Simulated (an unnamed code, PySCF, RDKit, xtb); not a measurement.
# Isomers of CH3Cl2Pb−, a sample narrowed down, part 2 of 2

Which of a sample of isomers of CH3Cl2Pb− (charge -1) is the most stable in the gas at 298.15 K, and what are its properties? The sample is small against all isomers, and the most stable one of this formula need not be in it. One structure proposed beforehand is put among the starts (marked given), to see whether the search confirms or beats it.

xtb, the unnamed code and PySCF; isolated molecules. Earlier steps stand in the parts before.

## (12) The ranking

Energies in kcal/mol from c714; G adds the thermal terms to the CCSD(T)/def2-SVPD + MP2/def2-TZVPPD - MP2/def2-SVPD energy. The columns left of the relaxed level are at the tight-binding geometries.

```csv
label,SMILES,spin,GFN2-xTB,r2SCAN-D4/def2-SVPD,B3LYP-D3(BJ)/def2-SVPD,HF/def2-SVPD,MP2/def2-SVPD,CCSD(T)/def2-SVPD + MP2/def2-TZVPPD - MP2/def2-SVPD,G,share at equilibrium,T1
c714,[CH3][Pb-]([Cl])[Cl],singlet,0.0,0.0,0.0,0.0,0.0,0.0,0.0,100.0 %,0.011
c605,[Cl][CH2][PbH][Cl] ‡,singlet,30.6,54.9,55.0,57.9,57.4,52.7,50.2,< 0.1 %,0.012
```

‡ marks the bonded skeleton alone, with all bonds drawn single: no Lewis structure was assigned that passes a check against the bond lengths.

Lowest found: c714, `[CH3][Pb-]([Cl])[Cl]`, a singlet. Bond lengths: C1–Pb4 2.353 Å, Cl2–Pb4 2.681 Å, Cl3–Pb4 2.681 Å, C1–H5 1.102 Å, C1–H6 1.102 Å, C1–H7 1.099 Å. Angles: C1–Pb4–Cl2 91.9°, C1–Pb4–Cl3 91.9°, Cl2–Pb4–Cl3 104.3°, Pb4–C1–H5 110.4°, Pb4–C1–H6 110.4°, Pb4–C1–H7 107.6°, H5–C1–H6 109.9°, H5–C1–H7 109.2°, H6–C1–H7 109.2°.

```xyz
7

C    -1.0791   -0.0070   -0.1919
Cl    1.7719   -2.2458   -0.2645
Cl    1.8789    1.8611    0.7579
Pb    1.0576    0.1778   -1.1601
H    -1.6628   -0.7936   -0.6963
H    -1.6131    0.9547   -0.2536
H    -0.9429   -0.2784    0.8643
```

## (13) Density, orbitals and dipole (PBE0/def2-TZVPD)

Contents of input.yaml:

```yaml
crystal:
  periodic: [false, false, false]
  atoms:
    - {symbol: C, position_ang: [-1.079052, -0.006988, -0.191933]}
    - {symbol: Cl, position_ang: [1.771870, -2.245838, -0.264487]}
    - {symbol: Cl, position_ang: [1.878883, 1.861114, 0.757875]}
    - {symbol: Pb, position_ang: [1.057647, 0.177767, -1.160108]}
    - {symbol: H, position_ang: [-1.662780, -0.793648, -0.696262]}
    - {symbol: H, position_ang: [-1.613073, 0.954688, -0.253596]}
    - {symbol: H, position_ang: [-0.942907, -0.278355, 0.864339]}
basis:
  gaussian:
    orbitals: def2-TZVPD
output: {forces: true, orbitals: {seedname: orbitals}}
hamiltonian:
  xc: {name: PBE0}
total_charge: -1
```

On the command line:

```
$ dft run input.yaml --threads 2 --pin off --max-ram 5220MiB --events-out events.jsonl --progress --plain --runs-dir runs
```

The log of the run, shortened:

```text
Warning: RAYON_NUM_THREADS=2 ignored (pool sized by the plan → 2); use --threads N
Functional definition: PBE0
  name "PBE0"
[...]
1414 factors; their error is unknown
[...]
mean field -31376.29213874 eV, -1153.0574684842 hartree, gradient 5.5e-5 eV, S^2 0.000000; 0 other end points of the search recorded, 0 dependent functions left out
[...]
reference -31376.29218381 eV, -1153.0574701403 hartree; 33, 33 occupied and 179, 179 virtual orbitals, 1414 factors
Total energy: -31376.29218381 eV, -1153.0574701403 hartree
Atom 0 at    -1.079052    -0.006988    -0.191933 Å, force     0.091380    -0.000326    -0.013140 eV/Å
Atom 1 at     1.771870    -2.245838    -0.264487 Å, force    -0.096651     0.356517    -0.136975 eV/Å
Atom 2 at     1.878883     1.861114     0.757875 Å, force    -0.112227    -0.245940    -0.287262 eV/Å
Atom 3 at     1.057647     0.177767    -1.160108 Å, force    -0.165657    -0.145419     0.605213 eV/Å
Atom 4 at    -1.662780    -0.793648    -0.696262 Å, force     0.150485     0.182616     0.091810 eV/Å
Atom 5 at    -1.613073     0.954688    -0.253596 Å, force     0.139041    -0.211369    -0.008355 eV/Å
Atom 6 at    -0.942907    -0.278355     0.864339 Å, force    -0.006370     0.063921    -0.251291 eV/Å
Dipole moment:    -0.443985     0.281236    -1.084115 e Å
```

Run time: 8.4 s. Hardware: 2 threads of Arm Neoverse V1, shared host; peak memory 0.63 GiB.

## (14) Electronic excitations (TD-PBE0/def2-SVPD)

An in-house driver calls PySCF's response routines at TD-PBE0/def2-SVPD; it has no typed input.

The log of the run:

```text
coarse grid: 33888 points
cycle   1  E = -1151.1097180381  dE = -2.314e+01  |g| = 2.256e+00  |ddm| = 1.431e+01
cycle   2  E = -1138.4508797929  dE =  1.266e+01  |g| = 6.279e+00  |ddm| = 9.343e+01
cycle   3  E = -1152.6639887656  dE = -1.421e+01  |g| = 3.865e-01  |ddm| = 9.310e+01
cycle   4  E = -1152.6843563641  dE = -2.037e-02  |g| = 3.044e-01  |ddm| = 9.557e-01
cycle   5  E = -1152.7108063641  dE = -2.645e-02  |g| = 3.980e-02  |ddm| = 4.390e-01
cycle   6  E = -1152.7113061491  dE = -4.998e-04  |g| = 1.601e-02  |ddm| = 8.374e-02
cycle   7  E = -1152.7113760786  dE = -6.993e-05  |g| = 5.577e-03  |ddm| = 2.542e-02
cycle   8  E = -1152.7113848112  dE = -8.733e-06  |g| = 1.875e-03  |ddm| = 9.654e-03
final grid: 65800 points
cycle   9  E = -1152.7110589694  dE =  7.603e-07  |g| = 2.605e-03  |ddm| = 6.970e-03
cycle  10  E = -1152.7110565317  dE =  2.438e-06  |g| = 3.874e-03  |ddm| = 7.443e-03
cycle  11  E = -1152.7110609843  dE = -4.453e-06  |g| = 2.542e-04  |ddm| = 4.444e-03
cycle  12  E = -1152.7110610048  dE = -2.041e-08  |g| = 8.225e-06  |ddm| = 3.466e-04
cycle  13  E = -1152.7110610048  dE = -2.342e-11  |g| = 3.756e-06  |ddm| = 2.675e-05
converged SCF energy = -1152.7110610048

Static polarisability (au): isotropic 111.860, principal 100.975 114.091 120.513

Singlet excitations
state   eV       nm        f      main configurations
  1   3.7943    326.8   0.05112   H->L 0.98
  2   4.4082    281.3   0.04345   H->L+1 0.97
  3   5.0974    243.2   0.05204   H->L+2 0.63, H-1->L 0.28
  4   5.2086    238.0   0.02390   H-1->L 0.66, H->L+2 0.20
  5   5.2350    236.8   0.00035   H-3->L 0.97
  6   5.2573    235.8   0.01420   H-2->L 0.89
  7   5.3668    231.0   0.31686   H->L+3 0.82, H->L+2 0.12
  8   5.4981    225.5   0.00741   H-4->L 0.87

Triplet excitations (Tamm-Dancoff, eV): 3.3104 3.9060 4.4345
```

The roots found:

```csv
excited state,energy (eV),strength
1,3.794,0.0511
2,4.408,0.0435
3,5.097,0.0520
4,5.209,0.0239
5,5.235,0.0003
6,5.257,0.0142
7,5.367,0.3169
8,5.498,0.0074
```

## (15) One electron fewer at the same geometry (PBE0/def2-TZVPD)

Contents of input.yaml:

```yaml
basis:
  gaussian: {orbitals: def2-TZVPD}
crystal:
  periodic: [false, false, false]
  atoms:
    - symbol: C
      position_ang: [-1.079052, -0.006988, -0.191933]
    - symbol: Cl
      position_ang: [1.771870, -2.245838, -0.264487]
    - symbol: Cl
      position_ang: [1.878883, 1.861114, 0.757875]
    - symbol: Pb
      position_ang: [1.057647, 0.177767, -1.160108]
    - symbol: H
      position_ang: [-1.662780, -0.793648, -0.696262]
    - symbol: H
      position_ang: [-1.613073, 0.954688, -0.253596]
    - symbol: H
      position_ang: [-0.942907, -0.278355, 0.864339]
magnetization: {spin_polarized: true, initial_magnetization: 1}
hamiltonian: {xc: pbe0}
```

On the command line:

```
$ dft run input.yaml --threads 2 --pin off --max-ram 5220MiB --events-out events.jsonl --progress --plain --runs-dir runs
```

The log of the run:

```text
Warning: RAYON_NUM_THREADS=2 ignored (pool sized by the plan → 2); use --threads N
[... 2 set-up lines as earlier in the session ...]
  parameter a = 0.25
  parameter kappa = 0.804
  parameter beta = 0.06672455060314922
  exchange = (1 - a)*pbe_x(kappa = kappa, mu = beta*pi^2/3) + a*exact_x
  correlation = pbe_c(beta = beta)
1414 factors; their error is unknown
mean field evaluation 1: about -31363.9312 eV, gradient 3.9e1 eV
mean field evaluation 2: about -31352.0986 eV, gradient 5.9e1 eV
mean field evaluation 4: about -31372.2126 eV, gradient 3.9e0 eV
mean field evaluation 8: about -31372.2902 eV, gradient 1.7e-1 eV
mean field evaluation 16: about -31372.3764 eV, gradient 2.3e-3 eV
mean field -31372.37635691 eV, -1152.9135661561 hartree, gradient 8.4e-5 eV, S^2 0.761887; 2 other end points of the search recorded, 0 dependent functions left out
reference -31372.37640993 eV, -1152.9135681045 hartree; 33, 32 occupied and 179, 180 virtual orbitals, 1414 factors
Total energy: -31372.37640993 eV, -1152.9135681045 hartree
```

It took 14 s on 2 threads of Arm Neoverse V1, shared host; peak memory 0.8 GiB.

Difference from the parent: 3.92 eV.

## (16) The triplet at the same geometry (PBE0/def2-TZVPD)

Edit input.yaml of step 15 so:

```diff
@@ -1,3 +1 @@
-basis:
-  gaussian: {orbitals: def2-TZVPD}
 crystal:
@@ -19,3 +17,10 @@
       position_ang: [-0.942907, -0.278355, 0.864339]
-magnetization: {spin_polarized: true, initial_magnetization: 1}
-hamiltonian: {xc: pbe0}
+basis:
+  gaussian:
+    orbitals: def2-TZVPD
+total_charge: -1
+magnetization:
+  spin_polarized: true
+  initial_magnetization: 2
+hamiltonian:
+  xc: {name: PBE0}
```

On the command line:

```
$ dft run input.yaml --threads 2 --pin off --max-ram 5220MiB --events-out events.jsonl --progress --plain --runs-dir runs
```

The log of the run, shortened:

```text
Warning: RAYON_NUM_THREADS=2 ignored (pool sized by the plan → 2); use --threads N
[... 7 set-up lines as earlier in the session ...]
1414 factors; their error is unknown
mean field evaluation 1: about -31368.6529 eV, gradient 2.8e1 eV
mean field evaluation 2: about -31361.3774 eV, gradient 4.3e1 eV
mean field evaluation 4: about -31372.8599 eV, gradient 3.1e0 eV
mean field evaluation 8: about -31372.9231 eV, gradient 2.3e-1 eV
mean field evaluation 16: about -31373.0098 eV, gradient 2.6e-3 eV
mean field evaluation 32: about -31372.9528 eV, gradient 1.1e0 eV
mean field -31373.00980365 eV, -1152.9368448945 hartree, gradient 1.8e-5 eV, S^2 2.009967; 4 other end points of the search recorded, 0 dependent functions left out
reference -31373.00984799 eV, -1152.9368465237 hartree; 34, 32 occupied and 178, 180 virtual orbitals, 1414 factors
Total energy: -31373.00984799 eV, -1152.9368465237 hartree
```

It took 19 s on 2 threads of Arm Neoverse V1, shared host; peak memory 0.8 GiB.

It lies 3.28 eV above the singlet.

## (17) What came out

What follows sums up all 2 parts.

| quantity | value |
| --- | --- |
| lowest structure found | [CH3][Pb-]([Cl])[Cl], singlet |
| next finalist | [Cl][CH2][PbH][Cl] ‡, singlet, 50.2 kcal/mol higher in G |
| share at equilibrium, among the finalists | 100.0 % |
| funnel | 18 starts, 8 minima at GFN2-xTB, 7 screening runs, 3 relaxed, 2 ranked |
| HOMO energy (PBE0/def2-TZVPD) | -2.22 eV |
| LUMO energy (PBE0/def2-TZVPD) | 2.63 eV |
| HOMO–LUMO gap (to an unbound level, set by the basis) (PBE0/def2-TZVPD) | 4.85 eV |
| lowest excitation (TD-PBE0/def2-SVPD) | 3.79 eV (f = 0.051) |
| strongest of the states computed, same level | 5.37 eV (f = 0.317) |
| lowest triplet excitation, same level, Tamm-Dancoff | 3.31 eV |
| vertical detachment energy | 3.92 eV |
| vertical triplet less singlet | +3.28 eV |

In words: `[CH3][Pb-]([Cl])[Cl]` comes out lowest. Among the finalists first place is clear (50.2 kcal/mol); structures outside the list aren't covered. GFN2-xTB, r2SCAN-D4/def2-SVPD, B3LYP-D3(BJ)/def2-SVPD, HF/def2-SVPD and MP2/def2-SVPD already put its bonding pattern lowest among the structures in one piece. Spin-orbit coupling, which matters for elements this heavy, is left out. A candidate that fell apart on refinement lay below the next finalist; fragments are not ranked, and their entropy would favour them further. In an anion, excitations above the detachment energy lie in the continuum and hang on the basis, so they needn't be bound states. The search is not exhaustive (a finite list of starts, one conformer a finalist), so a lower isomer can't be ruled out. Only 1 drawn pattern was tried, so whole families of isomers are missing, and the result ranks this sample alone.

‡ marks the bonded skeleton alone, with all bonds drawn single: no Lewis structure was assigned that passes a check against the bond lengths.
